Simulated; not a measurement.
# MgCl8: from a guess to a relaxed structure, part 2 of 3

Aim: relax a trial structure of MgCl8 and see where it ends.

DFT PBE, scalar-relativistic, plane waves, PAW. The steps go on from the part before.

### Step 3. Coarse relaxation

Contents of input.yaml:

```yaml
crystal:
  lattice:
    - [6.10137288, 0.0, 0.0]
    - [-3.05068644, 5.28394391, 0.0]
    - [0.0, 0.0, 2.78060255]
  atoms:
    - { symbol: Mg, position: [0.0, 0.0, 0.0] }
    - { symbol: Cl, position: [0.8099998, 0.1900002, 0.5] }
    - { symbol: Cl, position: [0.8099998, 0.6199996, 0.5] }
    - { symbol: Cl, position: [0.3800004, 0.1900002, 0.5] }
    - { symbol: Cl, position: [0.1900002, 0.8099998, 0.5] }
    - { symbol: Cl, position: [0.1900002, 0.3800004, 0.5] }
    - { symbol: Cl, position: [0.6199996, 0.8099998, 0.5] }
    - { symbol: Cl, position: [0.33333333, 0.66666667, 0.0] }
    - { symbol: Cl, position: [0.66666667, 0.33333333, 0.0] }
basis:
  ecutwfc: 420
kpoints:
  mp_grid: { grid: [3, 3, 6] }
hamiltonian:
  xc: pbe
scf:
  occupations: { method: gaussian, width: 0.1 }
  lower_state_search: "off"
output:
  forces: true
  stress: true
  eigenvalues: true
relax:
  adjacent_minimum: "off"
  f_tol: 0.04
  max_steps: 70
  cell: { stress_tol: 0.4 }
```

Command:

```
$ dft run input.yaml --threads 1 --pin off --max-ram 2560MiB --backend cpu --events-out ev --progress --plain --runs-dir out
```

Output:

```text
Warning: RAYON_NUM_THREADS=1 ignored (pool sized by the plan → 1); use --threads N
Engine: dft, x86_64-unknown-linux-gnu
Pseudopotentials: kind: paw
Pseudopotential: Mg, paw, valence charge 10, recommended cutoff 420 eV (normal), Mg.paw
Pseudopotential: Cl, paw, valence charge 7, recommended cutoff 420 eV (normal), Cl.paw
Functional definition: PBE
  parameter kappa = 0.804
  parameter beta = 0.06672455060314922
  exchange = pbe_x(kappa = kappa, mu = beta*pi^2/3)
  correlation = pbe_c(beta = beta)
Crystal: 9 atoms, lattice volume = 89.645 Å³
Basis set: ecut = 420 eV, 1755 PW (Γ), exchange–correlation on 90×90×40 points (8 copies of the dense FFT grid, shifted against one another)
Bands: 42, of which v1, the nominal top of the filled ones, is band 33 counted from 1 (32 counted from 0)
Symmetry: 24 space group operations
Space group: P6/mmm (ITA 191), of the structure as read, at distance tolerance 4.5e-5 Å
k-points: 12 of 54
Non-local potential: Mg, projectors of the file, l = 0: 3, l = 1: 2, l = 2: 1
Non-local potential: Cl, projectors of the file, l = 0: 2, l = 1: 2, l = 2: 2
PAW form: soft (Blöchl's): semilocal exchange-correlation on the pseudo side does not see the compensation charge
PAW one-centre angular grid: Mg, 110 points (default); XC on 64 Gauss nodes
PAW one-centre angular grid: Cl, 110 points (default); XC on 64 Gauss nodes
Initial density: superposition of atomic densities (neutral atoms: chi_scale 0, normalization atom), corrected by the library's trained network
Initial wavefunctions: pseudopotential atomic-orbital guess
Functional: x = pbe(κ = 0.804, μ = 0.2195149727645171), c = pbe(β = 0.06672455060314922)
SCF iter   1: F=—  HF=-10518.480753 eV  |F-HF|=—  |Δ(HF+E_count)|=         —  Δρ=2.10e-2  dr2=3.19e-1  ethr=1.77e-3  ⟨swp⟩=8.4  Hψ=2517  notcnv=0  defer=7
preconditioner: auto → Resta (q_TF=auto, 2.593 Å⁻¹)  ε∞=5.5  [insulator: Δε(μ)=0.181 eV  Ē_g=14.015 eV  σ=0.100 eV  W_gap=0.56  n_scr=32 (ndim 8)  ℏωp=29.9 eV  f_vac=0.000  D(μ)=2.37/eV (n_scr^D=12)  ε∞_Penn≈5.5]
SCF iter   2: F=—  HF=-10518.413636 eV  |F-HF|=—  |Δ(HF+E_count)|=   6.71e-2  Δρ=1.16e-2  dr2=9.78e-2  ethr=4.83e-4  ⟨swp⟩=1.9  Hψ=629  notcnv=0  defer=23
SCF iter   3: F=—  HF=-10518.404124 eV  |F-HF|=—  |Δ(HF+E_count)|=   9.51e-3  Δρ=1.65e-3  dr2=2.00e-3  ethr=1.48e-4  ⟨swp⟩=2.0  Hψ=838  notcnv=0  defer=23
SCF iter   4: F=—  HF=-10518.405030 eV  |F-HF|=—  |Δ(HF+E_count)|=   9.05e-4  Δρ=5.46e-4  dr2=2.42e-4  ethr=3.03e-6  ⟨swp⟩=2.0  Hψ=835  notcnv=0  defer=23
SCF iter   5: F=—  HF=-10518.405148 eV  |F-HF|=—  |Δ(HF+E_count)|=   1.18e-4  Δρ=1.22e-4  dr2=1.24e-5  ethr=3.67e-7  ⟨swp⟩=2.0  Hψ=866  notcnv=0  defer=23
SCF iter   6: F=—  HF=-10518.405090 eV  |F-HF|=—  |Δ(HF+E_count)|=   5.83e-5  Δρ=3.01e-5  dr2=5.02e-7  ethr=1.88e-8  ⟨swp⟩=2.0  Hψ=868  notcnv=0  defer=23
SCF iter   7: F=-10518.405090 eV  HF=-10518.405090 eV  |F-HF|=3.32e-9  |Δ(HF+E_count)|=   3.98e-7  Δρ=3.94e-6  dr2=7.82e-9  ethr=1.52e-10  ⟨swp⟩=10.4  Hψ=2311  notcnv=0
SCF 1 converged in 7 iterations: F = -10518.405090 eV  dr2 = 7.82e-9
relax step   1: F+E_penalty+E_count = -10518.40509019 eV  Δ(F+E_penalty+E_count) = +0.000e0 eV  max|allowed force component| = 2.678e0 eV/Å  Δτ_max = 0.0000 Å  P = +181.789 GPa  Ω = 89.645 Å³  (7 SCF iters, dr2 threshold 1.00e-7 eV, accepted)
Crystal: 9 atoms, lattice volume = 102.472 Å³
Basis set: ecut = 420 eV, 2001 PW (Γ), exchange–correlation on 90×90×40 points (8 copies of the dense FFT grid, shifted against one another)
Initial density: handed on by an earlier stage of this run
Initial wavefunctions: those handed on with the density
iter 1 solved again at ethr=2.12e-3 eV; its pass at ethr=3.10e-3 eV (dr2=1.40e0 eV) is discarded
SCF iter   1: F=—  HF=-10531.292685 eV  |F-HF|=—  |Δ(HF+E_count)|=         —  Δρ=1.67e-2  dr2=1.40e0  ethr=2.12e-3  ⟨swp⟩=1.2  Hψ=2515  notcnv=0
preconditioner: auto → Resta (q_TF=auto, 2.535 Å⁻¹)  ε∞=5.4  [insulator: Δε(μ)=0.221 eV  Ē_g=13.288 eV  σ=0.100 eV  W_gap=0.81  n_scr=32 (ndim 8)  ℏωp=27.9 eV  f_vac=0.000  D(μ)=2.64/eV (n_scr^D=12)  ε∞_Penn≈5.4]
SCF iter   2: F=—  HF=-10531.046902 eV  |F-HF|=—  |Δ(HF+E_count)|=   2.46e-1  Δρ=7.21e-3  dr2=2.54e-1  ethr=2.12e-3  ⟨swp⟩=2.5  Hψ=736  notcnv=0
SCF iter   3: F=—  HF=-10530.990318 eV  |F-HF|=—  |Δ(HF+E_count)|=   5.66e-2  Δρ=2.38e-3  dr2=9.41e-3  ethr=3.85e-4  ⟨swp⟩=2.1  Hψ=764  notcnv=0  defer=3
SCF iter   4: F=—  HF=-10530.987445 eV  |F-HF|=—  |Δ(HF+E_count)|=   2.87e-3  Δρ=4.46e-4  dr2=2.09e-4  ethr=1.43e-5  ⟨swp⟩=2.1  Hψ=749  notcnv=0  defer=3
SCF iter   5: F=—  HF=-10530.987467 eV  |F-HF|=—  |Δ(HF+E_count)|=   2.18e-5  Δρ=8.91e-5  dr2=7.41e-6  ethr=3.16e-7  ⟨swp⟩=2.0  Hψ=874  notcnv=0  defer=3
SCF iter   6: F=-10530.987470 eV  HF=-10530.987470 eV  |F-HF|=1.98e-7  |Δ(HF+E_count)|=   3.33e-6  Δρ=2.54e-5  dr2=5.99e-7  ethr=1.36e-9  ⟨swp⟩=8.8  Hψ=2394  notcnv=0
SCF 2 converged in 6 iterations: F = -10530.987470 eV  dr2 = 5.99e-7
relax step   2: F+E_penalty+E_count = -10530.98747021 eV  Δ(F+E_penalty+E_count) = -1.258e1 eV  max|allowed force component| = 1.809e0 eV/Å  Δτ_max = 0.0205 Å  P = +124.832 GPa  Ω = 102.472 Å³  energy of the carried Pulay correction = -1.202e-3 eV  (6 SCF iters, dr2 threshold 9.00e-7 eV, accepted)
Crystal: 9 atoms, lattice volume = 116.338 Å³
Basis set: ecut = 420 eV, 2205 PW (Γ), exchange–correlation on 90×90×40 points (8 copies of the dense FFT grid, shifted against one another)
iter 1 solved again at ethr=1.83e-3 eV; its pass at ethr=3.10e-3 eV (dr2=1.21e0 eV) is discarded
SCF iter   1: F=—  HF=-10540.433411 eV  |F-HF|=—  |Δ(HF+E_count)|=         —  Δρ=1.41e-2  dr2=1.21e0  ethr=1.83e-3  ⟨swp⟩=1.2  Hψ=2662  notcnv=0
preconditioner: auto → Resta (q_TF=auto, 2.482 Å⁻¹)  ε∞=5.3  [insulator: Δε(μ)=0.119 eV  Ē_g=12.642 eV  σ=0.100 eV  W_gap=0.59  n_scr=32 (ndim 8)  ℏωp=26.2 eV  f_vac=0.000  D(μ)=2.82/eV (n_scr^D=12)  ε∞_Penn≈5.3]
SCF iter   2: F=—  HF=-10540.220123 eV  |F-HF|=—  |Δ(HF+E_count)|=   2.13e-1  Δρ=6.59e-3  dr2=2.48e-1  ethr=1.83e-3  ⟨swp⟩=2.2  Hψ=665  notcnv=0
SCF iter   3: F=—  HF=-10540.168113 eV  |F-HF|=—  |Δ(HF+E_count)|=   5.20e-2  Δρ=2.22e-3  dr2=7.84e-3  ethr=3.76e-4  ⟨swp⟩=2.1  Hψ=765  notcnv=0  defer=4
SCF iter   4: F=—  HF=-10540.166334 eV  |F-HF|=—  |Δ(HF+E_count)|=   1.78e-3  Δρ=4.86e-4  dr2=5.11e-4  ethr=1.19e-5  ⟨swp⟩=2.6  Hψ=926  notcnv=0  defer=4
SCF iter   5: F=—  HF=-10540.166430 eV  |F-HF|=—  |Δ(HF+E_count)|=   9.59e-5  Δρ=1.24e-4  dr2=3.09e-5  ethr=7.74e-7  ⟨swp⟩=2.0  Hψ=883  notcnv=0  defer=4
SCF iter   6: F=—  HF=-10540.166435 eV  |F-HF|=—  |Δ(HF+E_count)|=   4.53e-6  Δρ=3.78e-5  dr2=4.01e-6  ethr=4.68e-8  ⟨swp⟩=2.0  Hψ=854  notcnv=0  defer=4
SCF iter   7: F=-10540.166436 eV  HF=-10540.166436 eV  |F-HF|=7.65e-8  |Δ(HF+E_count)|=   1.19e-6  Δρ=8.70e-6  dr2=8.23e-8  ethr=1.36e-9  ⟨swp⟩=8.8  Hψ=2287  notcnv=0
SCF 3 converged in 7 iterations: F = -10540.166436 eV  dr2 = 8.23e-8
relax step   3: F+E_penalty+E_count = -10540.16643583 eV  Δ(F+E_penalty+E_count) = -9.179e0 eV  max|allowed force component| = 1.052e0 eV/Å  Δτ_max = 0.0202 Å  P = +83.221 GPa  Ω = 116.338 Å³  energy of the carried Pulay correction = -2.335e-3 eV  (7 SCF iters, dr2 threshold 9.00e-7 eV, accepted)
[... from here on, the SCF cycles and remarks between the steps are left out ...]
relax step   4: F+E_penalty+E_count = -10546.56753257 eV  Δ(F+E_penalty+E_count) = -6.401e0 eV  max|allowed force component| = 6.240e-1 eV/Å  Δτ_max = 0.0163 Å  P = +53.930 GPa  Ω = 131.047 Å³  energy of the carried Pulay correction = -3.384e-3 eV  (7 SCF iters, dr2 threshold 9.00e-7 eV, accepted)
relax step   5: F+E_penalty+E_count = -10550.92683989 eV  Δ(F+E_penalty+E_count) = -4.359e0 eV  max|allowed force component| = 4.106e-1 eV/Å  Δτ_max = 0.0148 Å  P = +33.467 GPa  Ω = 146.748 Å³  energy of the carried Pulay correction = -4.364e-3 eV  (7 SCF iters, dr2 threshold 9.00e-7 eV, accepted)
relax step   6: F+E_penalty+E_count = -10553.71668353 eV  Δ(F+E_penalty+E_count) = -2.790e0 eV  max|allowed force component| = 2.926e-1 eV/Å  Δτ_max = 0.0160 Å  P = +19.165 GPa  Ω = 163.306 Å³  energy of the carried Pulay correction = -5.271e-3 eV  (7 SCF iters, dr2 threshold 9.00e-7 eV, accepted)
relax step   7: F+E_penalty+E_count = -10555.31672276 eV  Δ(F+E_penalty+E_count) = -1.600e0 eV  max|allowed force component| = 2.168e-1 eV/Å  Δτ_max = 0.0195 Å  P = +8.881 GPa  Ω = 180.845 Å³  energy of the carried Pulay correction = -6.117e-3 eV  (8 SCF iters, dr2 threshold 9.00e-7 eV, accepted)
relax step   8: F+E_penalty+E_count = -10555.94204537 eV  Δ(F+E_penalty+E_count) = -6.253e-1 eV  max|allowed force component| = 9.291e-2 eV/Å  Δτ_max = 0.0318 Å  P = +1.688 GPa  Ω = 198.196 Å³  energy of the carried Pulay correction = -6.859e-3 eV  (8 SCF iters, dr2 threshold 9.00e-7 eV, accepted)
relax step   9: F+E_penalty+E_count = -10555.97641800 eV  Δ(F+E_penalty+E_count) = -3.437e-2 eV  max|allowed force component| = 1.143e-2 eV/Å  Δτ_max = 0.0169 Å  P = +0.017 GPa  Ω = 203.558 Å³  energy of the carried Pulay correction = -7.072e-3 eV  (7 SCF iters, dr2 threshold 9.00e-7 eV, accepted)
relax step  10: F+E_penalty+E_count = -10556.97581199 eV  Δ(F+E_penalty+E_count) = -9.994e-1 eV  max|allowed force component| = 1.516e-2 eV/Å  Δτ_max = 0.0000 Å  P = +4.651 GPa  Ω = 203.558 Å³  stress off target by 5.48e0 GPa  SCF on the basis re-selected at this cell (its energy is not comparable with the rows above)  (8 SCF iters)
relax step  11: F+E_penalty+E_count = -10557.31409202 eV  Δ(F+E_penalty+E_count) = -3.383e-1 eV  max|allowed force component| = 1.092e-1 eV/Å  Δτ_max = 0.0177 Å  P = +1.507 GPa  Ω = 220.191 Å³  energy of the carried Pulay correction = -3.435e-4 eV  (7 SCF iters, dr2 threshold 9.00e-7 eV, accepted)
relax step  12: F+E_penalty+E_count = -10557.41043773 eV  Δ(F+E_penalty+E_count) = -9.635e-2 eV  max|allowed force component| = 3.359e-2 eV/Å  Δτ_max = 0.0545 Å  P = -0.192 GPa  Ω = 238.088 Å³  energy of the carried Pulay correction = -7.955e-4 eV  (8 SCF iters, dr2 threshold 9.00e-7 eV, accepted)
iter 1 solved again at ethr=1.17e-6 eV; its pass at ethr=3.10e-3 eV (dr2=7.69e-4 eV) is discarded
SCF iter   1: F=—  HF=-10557.411698 eV  |F-HF|=—  |Δ(HF+E_count)|=         —  Δρ=1.18e-4  dr2=3.31e-6  ethr=1.17e-6  ⟨swp⟩=2.7  Hψ=3362  notcnv=0
preconditioner: auto → LDOS  [metal: Δε(μ)=0.041 eV  Ē_g=9.597 eV  σ=0.100 eV  W_gap=0.23  n_scr=44 (ndim 8)  ℏωp=18.3 eV  f_vac=0.104  D(μ)=15.92/eV (n_scr^D=170)  β→1.0]
SCF iter   2: F=—  HF=-10557.412143 eV  |F-HF|=—  |Δ(HF+E_count)|=   4.44e-4  Δρ=9.62e-6  dr2=2.31e-7  ethr=5.02e-9  ⟨swp⟩=2.0  Hψ=880  notcnv=0
SCF iter   3: F=—  HF=-10557.412143 eV  |F-HF|=—  |Δ(HF+E_count)|=   9.22e-9  Δρ=3.44e-6  dr2=2.34e-8  ethr=3.51e-10  ⟨swp⟩=2.0  Hψ=893  notcnv=0
SCF iter   4: F=-10557.412143 eV  HF=-10557.412143 eV  |F-HF|=2.72e-9  |Δ(HF+E_count)|=  7.97e-10  Δρ=8.65e-7  dr2=3.71e-9  ethr=8.73e-12  ⟨swp⟩=8.2  Hψ=2169  notcnv=0
SCF 13 converged in 4 iterations: F = -10557.412143 eV  dr2 = 3.71e-9
relax step  13: F+E_penalty+E_count = -10557.41214266 eV  Δ(F+E_penalty+E_count) = -1.705e-3 eV  max|allowed force component| = 3.353e-2 eV/Å  Δτ_max = 0.0000 Å  P = -0.177 GPa  Ω = 238.088 Å³  stress off target by 2.29e-1 GPa  SCF on the basis re-selected at this cell (its energy is not comparable with the rows above)  (4 SCF iters)
basis re-selected at this cell: Δ(F+E_penalty+E_count) = -1.705e-3 eV, ΔP = +0.015 GPa vs the last step (what re-selecting the basis moved, of the pressure what is left beyond the Pulay correction that the steps carried, after the strain that the cell walked since its last selection, with what the two solves' SCF thresholds leave and, on support functions, any second-order correction that the steps lacked; it is no measure of the basis error at this ecutwfc). This SCF's stress stands 2.29e-1 GPa from its target on what of the cell is left free (relax.cell.stress_tol is 4.00e-1 GPa) and its largest allowed force component is 3.35e-2 eV/Å (relax.f_tol is 4.00e-2 eV/Å): within both
SCF converged after 4 iterations
Free energy (F): -10557.412143 eV
Harris-Foulkes:  -10557.412143 eV  (|F-HF|=2.72e-9)
Internal energy: -10557.332537 eV  (E = F + TS)
E sigma→0 (E₀):  -10557.372340 eV
Entropy (-TS):   -0.079606 eV (-8.845 meV/atom)
Fermi energy:    1.677109 eV
--- Per-component energies (eV) ---
  E_band       = -623.935281
  E_kinetic    = 1346.767299
  E_local      = -4054.301308  (includes V_loc(G=0)·N_el)
  E_nonlocal   = 324.444871
  E_hartree    = 1379.792248
  E_xc         = -874.934437
  E_vxc        = -998.657305  (∫ρ·V_xc dr)
  E_paw        = -5564.028753  (= ΣΔE_a)
  E_vpaw       = -1.772901  (= ΣTr[D̂ρ^β])
  E_aug_tail   = 0.000744  (compensation charges beyond the density's cutoff)
  E_ewald      = -3115.073202
  E_smearing   = -0.079606  (= −TS)
  E_closure    = 0.000000  (closes the sum)
  Σ components = -10557.412143   (vs F -10557.412143, Δ=0.00e0)
--- Forces (eV/Å), atoms counted from 1 ---
  atom   1  Mg     0.00000000    -0.00000000     0.00000000
  atom   2  Cl     0.02904160    -0.01676718     0.00000000
  atom   3  Cl    -0.00000000     0.03353435     0.00000000
  atom   4  Cl    -0.02904160    -0.01676718     0.00000000
  atom   5  Cl    -0.02904160     0.01676718     0.00000000
  atom   6  Cl    -0.00000000    -0.03353435     0.00000000
  atom   7  Cl     0.02904160     0.01676718     0.00000000
  atom   8  Cl     0.00000000     0.00000000     0.00000000
  atom   9  Cl    -0.00000000    -0.00000000     0.00000000
  max |Σ_I F_I| component: 1.04e-17 eV/Å
--- Stress (GPa, compression-positive) ---
       -0.228864      -0.000000       0.000000
        0.000000      -0.228864       0.000000
        0.000000       0.000000      -0.073136
  P = ⅓ Tr σ = -0.1770 GPa (-1.770 kbar)
--- Band table (eV; the first three rows and the last of 12) ---
  k-point 0: bands = ["-75.7587", "-42.5339", "-42.4973", "-42.4973", "-13.8293", "-13.2548", "-13.2548", "-12.2047", "-12.2047", "-12.1508", "-11.5633", "-11.0108", "-2.9488", "-2.9392", "-2.2388", "-2.2388", "-2.1122", "-2.1122", "-0.6659", "-0.6659", "-0.4387", "0.0863", "0.0863", "0.6826", "0.8368", "0.8368", "0.9525", "0.9525", "1.0088", "1.4036", "1.4036", "1.4714", "1.8150", "1.8150", "1.9273", "2.7006", "3.1993", "7.7929", "7.7929", "8.2299", "9.7652", "10.0337"]
  k-point 1: bands = ["-75.7587", "-42.5351", "-42.4973", "-42.4973", "-13.7488", "-13.1932", "-13.1932", "-12.1479", "-12.1479", "-12.0352", "-11.5229", "-11.0315", "-2.9268", "-2.8758", "-2.1007", "-2.1007", "-2.0431", "-2.0431", "-0.9681", "-0.6216", "-0.6216", "-0.6192", "-0.6192", "0.0376", "0.4129", "0.4129", "0.9105", "0.9722", "1.0907", "1.0907", "1.4485", "1.4485", "1.8182", "1.8182", "1.9112", "2.7317", "3.6489", "7.9454", "8.0243", "8.0243", "9.3841", "10.0969"]
  k-point 2: bands = ["-75.7586", "-42.5374", "-42.4971", "-42.4971", "-13.5764", "-13.0649", "-13.0649", "-12.0298", "-12.0298", "-11.7368", "-11.4461", "-11.1366", "-2.9116", "-2.7436", "-1.9264", "-1.8987", "-1.8987", "-1.7895", "-1.7895", "-1.5993", "-1.5993", "-0.9163", "-0.9163", "-0.7073", "0.3116", "0.3116", "0.3174", "0.3901", "1.0240", "1.0240", "1.5357", "1.5357", "1.5448", "1.5448", "2.0815", "2.7953", "4.1183", "6.3769", "8.1098", "8.1098", "9.9423", "9.9423"]
  k-point 11: bands = ["-75.7585", "-42.5385", "-42.4970", "-42.4970", "-13.4633", "-13.0121", "-13.0121", "-11.9779", "-11.9779", "-11.4058", "-11.4058", "-11.3400", "-2.7470", "-2.6666", "-2.2968", "-2.1695", "-2.1695", "-1.9540", "-1.9540", "-1.7790", "-1.7790", "-0.8648", "-0.8648", "-0.7388", "-0.1773", "-0.1773", "0.6837", "1.0210", "1.0210", "1.1404", "1.3634", "1.3634", "1.4163", "1.6228", "1.6228", "2.7405", "4.4086", "5.5540", "7.9934", "7.9934", "9.1970", "10.4265"]
--- Relaxed structure (11 steps of the walk, 11 accepted, 2 SCFs on fresh bases) ---
  F+E_penalty+E_count = -10557.41214266 eV   max|allowed force component| = 3.353e-2 eV/Å   (the final SCF, on the basis selected at the relaxed cell)
  cell:  # Å, volume = 238.0882 Å³
    - [8.857855310204574, -5.251174949303221e-34, 0.0]
    - [-4.428927655102287, 7.6711277216840505, 0.0]
    - [0.0, 0.0, 3.503886325932177]
  atoms:
    - { symbol: Mg, position: [1.410243968352646e-19, 2.18867258394965e-19, 0.0] }
    - { symbol: Cl, position: [0.831591527927164, 0.1684084720728364, 0.49999999999999994] }
    - { symbol: Cl, position: [0.8315915279271638, 0.6631830558543272, 0.49999999999999994] }
    - { symbol: Cl, position: [0.3368169441456727, 0.1684084720728364, 0.49999999999999994] }
    - { symbol: Cl, position: [0.1684084720728363, 0.8315915279271637, 0.49999999999999994] }
    - { symbol: Cl, position: [0.1684084720728364, 0.3368169441456728, 0.49999999999999994] }
    - { symbol: Cl, position: [0.6631830558543272, 0.8315915279271637, 0.49999999999999994] }
    - { symbol: Cl, position: [0.3333333333333333, 0.6666666666666667, 0.0] }
    - { symbol: Cl, position: [0.6666666666666669, 0.3333333333333333, 0.0] }
```

Run time: 4.2 min. Hardware: 1 thread of Intel Xeon at 2.50GHz (Skylake/Cascade Lake), shared host; peak memory 0.49 GiB.

Relaxation path:

```
step  E - E(step 1) (eV/cell)  largest force component (eV/Å)  pressure (GPa)  volume (Å³)
   1                   0.0000                          2.6781          181.79        89.64
   2                 -12.5824                          1.8090          124.83       102.47
   3                 -21.7613                          1.0522           83.22       116.34
   4                 -28.1624                          0.6240           53.93       131.05
   5                 -32.5217                          0.4106           33.47       146.75
   6                 -35.3116                          0.2926           19.17       163.31
   7                 -36.9116                          0.2168            8.88       180.84
   8                 -37.5370                          0.0929            1.69       198.20
   9                 -37.5713                          0.0114            0.02       203.56
  10                 -38.5707                          0.0152            4.65       203.56
  11                 -38.9090                          0.1092            1.51       220.19
  12                 -39.0053                          0.0336           -0.19       238.09
  13                 -39.0071                          0.0335           -0.18       238.09
```

Step 1 is the start. Steps 10, 13 each repeat the geometry before them on a plane-wave basis chosen anew, so the energy can jump there without any move.

|  | before | after | change |
| --- | --- | --- | --- |
| a (Å) | 6.101 | 8.858 | +45.2 % |
| b (Å) | 6.101 | 8.858 | +45.2 % |
| c (Å) | 2.781 | 3.504 | +26.0 % |
| volume (Å³/atom) | 9.96 | 26.45 | +165.6 % |
| shortest distance (Å) | 2.008 | 2.584 | +28.7 % |
| space group (0.01 Å) | P6/mmm | P6/mmm | same |

The run keeps the 24 symmetry operations of the start, so it could not have lowered the symmetry.

(Part 2 of 3 ends here.)
